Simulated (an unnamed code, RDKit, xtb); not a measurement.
# C4H10BNSi: which of the isomers drawn lies lowest?, part 2 of 2

A sample of isomers of C4H10BNSi is drawn. Aim: find which of them has the lowest free energy at 298.15 K, then its properties. The sample is small against all isomers, and the most stable one of this formula need not be in it.

xtb, the unnamed code and PySCF; isolated molecules. Earlier steps stand in the parts before.

**10. c272a at MP2/def2-TZVPP**

Contents of input.yaml:

```yaml
crystal:
  periodic: [false, false, false]
  atoms:
    - {symbol: C, position_ang: [-2.122248, -0.191698, -1.043587]}
    - {symbol: C, position_ang: [0.561255, 0.704956, -1.049725]}
    - {symbol: C, position_ang: [1.542936, 1.795033, -0.711961]}
    - {symbol: C, position_ang: [1.949818, 0.679671, -1.628408]}
    - {symbol: B, position_ang: [-1.106588, -0.759897, 0.040468]}
    - {symbol: "N", position_ang: [0.195162, -0.259137, -0.039001]}
    - {symbol: Si, position_ang: [-1.029775, 0.955941, -2.059215]}
    - {symbol: H, position_ang: [-1.381540, -1.567436, 0.900538]}
    - {symbol: H, position_ang: [-2.575570, -1.005604, -1.633110]}
    - {symbol: H, position_ang: [-2.961275, 0.330659, -0.553656]}
    - {symbol: H, position_ang: [-0.833240, 0.533721, -3.482011]}
    - {symbol: H, position_ang: [-1.444464, 2.394312, -2.061617]}
    - {symbol: H, position_ang: [1.956573, 1.794777, 0.301869]}
    - {symbol: H, position_ang: [1.381436, 2.795737, -1.124086]}
    - {symbol: H, position_ang: [2.079747, 0.882633, -2.695795]}
    - {symbol: H, position_ang: [2.639524, -0.074266, -1.234738]}
    - {symbol: H, position_ang: [0.929225, -0.544111, 0.601121]}
basis:
  gaussian: {orbitals: def2-TZVPP}
correlation: {method: mp2, frozen_orbitals: {Si: 5, B: 1, H: 0, "N": 1, C: 1}}
```

Command:

```sh
$ dft run input.yaml --threads 4 --pin off --max-ram 7830MiB --events-out events.jsonl --progress --plain --runs-dir runs
```

Log:

```text
Warning: RAYON_NUM_THREADS=4 ignored (pool sized by the plan → 4); use --threads N
Functional definition: HF
  name "HF"
  exchange = exact_x
  correlation = 0
2152 factors; integrals over basis functions are off by at most 1.1e-3 eV
mean field evaluation 1: about -14292.4232 eV, gradient 4.6e1 eV
mean field evaluation 2: about -14292.7680 eV, gradient 4.7e1 eV
mean field evaluation 4: about -14298.6317 eV, gradient 5.8e0 eV
mean field evaluation 8: about -14298.7406 eV, gradient 2.9e-1 eV
mean field evaluation 16: about -14298.7411 eV, gradient 1.9e-6 eV
mean field -14298.74108464 eV, -525.4690428258 hartree, gradient 1.9e-6 eV, S^2 0.000000; 0 other end points of the search recorded, 0 dependent functions left out
11 core orbitals not correlated: weight in the atoms' cores, before any rotation towards them, 1.000 or more for the frozen orbitals, at most 0.000 for the correlated occupied ones
reference -14298.74108464 eV, -525.4690428258 hartree; 19, 19 occupied and 338, 338 virtual orbitals, 2152 factors
second order -29.91492784 eV of doubles, -0.00000000 eV of singles
Total energy: -14328.65601248 eV, -526.5683961467 hartree
```

Wall time 11 s (4 threads of Arm Neoverse V1, shared host); peak memory 1.5 GiB.

**11. c051a at CCSD(T)/def2-SVP**

Contents of input.yaml:

```yaml
crystal:
  periodic: [false, false, false]
  atoms:
    - symbol: C
      position_ang: [-3.855581, -0.484913, -1.059729]
    - symbol: C
      position_ang: [-2.413535, -0.316971, -1.064412]
    - symbol: C
      position_ang: [-1.201891, -0.178773, -1.065930]
    - symbol: C
      position_ang: [1.199307, -1.124378, -0.277899]
    - symbol: B
      position_ang: [0.330375, -0.042694, -1.028604]
    - symbol: "N"
      position_ang: [0.925864, 1.073909, -1.627607]
    - symbol: Si
      position_ang: [1.042925, -0.942934, 1.590196]
    - symbol: H
      position_ang: [-4.217703, -0.761738, -0.056964]
    - symbol: H
      position_ang: [-4.159149, -1.284467, -1.754163]
    - symbol: H
      position_ang: [-4.372268, 0.438767, -1.364202]
    - symbol: H
      position_ang: [1.924712, 1.230117, -1.631297]
    - symbol: H
      position_ang: [0.388914, 1.799855, -2.082167]
    - symbol: H
      position_ang: [2.269101, -1.064939, -0.540179]
    - symbol: H
      position_ang: [0.842278, -2.138855, -0.522424]
    - symbol: H
      position_ang: [1.885507, -1.958090, 2.300050]
    - symbol: H
      position_ang: [1.502542, 0.414052, 2.025657]
    - symbol: H
      position_ang: [-0.373134, -1.123006, 2.032048]
basis:
  gaussian: {orbitals: def2-SVP}
correlation: {method: ccsd_t, frozen_orbitals: {Si: 5, B: 1, H: 0, "N": 1, C: 1}}
```

Command:

```sh
$ dft run input.yaml --threads 4 --pin off --max-ram 7830MiB --events-out events.jsonl --progress --plain --runs-dir runs
```

Log, shortened:

```text
Warning: RAYON_NUM_THREADS=4 ignored (pool sized by the plan → 4); use --threads N
Functional definition: HF
  name "HF"
[...]
1556 factors; integrals over basis functions are off by at most 1.2e-3 eV
[...]
mean field -14289.26210660 eV, -525.1206968078 hartree, gradient 1.2e-6 eV, S^2 0.000000; 0 other end points of the search recorded, 0 dependent functions left out
11 core orbitals not correlated: weight in the atoms' cores, before any rotation towards them, 1.000 or more for the frozen orbitals, at most 0.000 for the correlated occupied ones
reference -14289.26210660 eV, -525.1206968078 hartree; 19, 19 occupied and 122, 122 virtual orbitals, 1556 factors
second order -24.14522170 eV of doubles, -0.00000000 eV of singles
cycle   1  -25.22984073 eV  change    -1.1e0 eV  update   1.2e-1
[...]
cycle  10  -26.14224910 eV  change    2.4e-5 eV  update   1.1e-5
perturbative correction -0.91548906 eV, -0.0336436024 hartree
Total energy: -14316.31984476 eV, -526.1150503447 hartree
```

It took 34 s on 4 threads of Arm Neoverse V1, shared host; peak memory 1.4 GiB.

**12. The ranking**

Energies in kcal/mol from c051a; G adds the thermal terms to the CCSD(T)/def2-SVP + MP2/def2-TZVPP - MP2/def2-SVP energy. The columns left of the relaxed level are at the tight-binding geometries.

```csv
label,SMILES,spin,GFN2-xTB,HF/STO-3G,r2SCAN-D4/def2-SVP,PBE0-D3(BJ)/def2-SVP,HF/def2-SVP,MP2/def2-SVP,CCSD(T)/def2-SVP + MP2/def2-TZVPP - MP2/def2-SVP,G,share at equilibrium,T1
c051a,CC#CB(N)C[SiH3],singlet,0.0,0.0,0.0,0.0,0.0,0.0,0.0,0.0,100.0 %,0.013
c272a,B1C[SiH2]C2(CC2)N1,singlet,-24.7,-28.9,-4.5,-9.9,5.8,-1.3,2.1,8.7,< 0.1 %,0.012
c195b,CN1B[SiH2]C=CC1,singlet,-17.2,-10.9,7.7,3.1,14.2,12.3,10.4,16.3,< 0.1 %,0.014
```

Lowest found: c051a, `CC#CB(N)C[SiH3]`, a singlet. Bond lengths: C1–C2 1.452 Å, C2–C3 1.220 Å, C3–B5 1.539 Å, C4–B5 1.578 Å, B5–N6 1.400 Å, C4–Si7 1.883 Å, C1–H8 1.101 Å, C1–H9 1.102 Å, C1–H10 1.101 Å, N6–H11 1.011 Å, N6–H12 1.011 Å, C4–H13 1.103 Å, C4–H14 1.103 Å, Si7–H15 1.498 Å, Si7–H16 1.497 Å, Si7–H17 1.494 Å. Some angles: C1–C2–C3 179.8°, C2–C3–B5 178.0°, C3–B5–C4 120.0°, C3–B5–N6 118.9°, C4–B5–N6 121.1°, B5–C4–Si7 111.1°, C2–C1–H8 111.0°, C2–C1–H9 110.8°, C2–C1–H10 111.6°, B5–C4–H13 112.6°.

```xyz
17

C    -3.8556   -0.4849   -1.0597
C    -2.4135   -0.3170   -1.0644
C    -1.2019   -0.1788   -1.0659
C     1.1993   -1.1244   -0.2779
B     0.3304   -0.0427   -1.0286
N     0.9259    1.0739   -1.6276
Si    1.0429   -0.9429    1.5902
H    -4.2177   -0.7617   -0.0570
H    -4.1591   -1.2845   -1.7542
H    -4.3723    0.4388   -1.3642
H     1.9247    1.2301   -1.6313
H     0.3889    1.7999   -2.0822
H     2.2691   -1.0649   -0.5402
H     0.8423   -2.1389   -0.5224
H     1.8855   -1.9581    2.3001
H     1.5025    0.4141    2.0257
H    -0.3731   -1.1230    2.0320
```

**13. Outcome**

The summary covers parts 1 to 2.

| quantity | value |
| --- | --- |
| lowest structure found | CC#CB(N)C[SiH3], singlet |
| next finalist | B1C[SiH2]C2(CC2)N1, singlet, 8.7 kcal/mol higher in G |
| share at equilibrium, among the finalists | 100.0 % |
| funnel | 43 starts, 32 minima at GFN2-xTB, 16 screening runs, 6 relaxed, 3 ranked |

**Reading.** The lowest structure found is `CC#CB(N)C[SiH3]`. The margin of 8.7 kcal/mol over the next finalist is beyond the usual error of the last level; it says nothing of structures that weren't ranked. HF/def2-SVP already puts its bonding pattern lowest among the structures in one piece; GFN2-xTB, HF/STO-3G, r2SCAN-D4/def2-SVP, PBE0-D3(BJ)/def2-SVP and MP2/def2-SVP favour the singlet B1C[SiH2]C2(CC2)N1. 5 minima inside the window were never screened. Lowest found is not proven lowest: the search is finite, and each finalist counts with one conformer. Only 13 drawn patterns were tried, so whole families of isomers are missing, and the result ranks this sample alone.
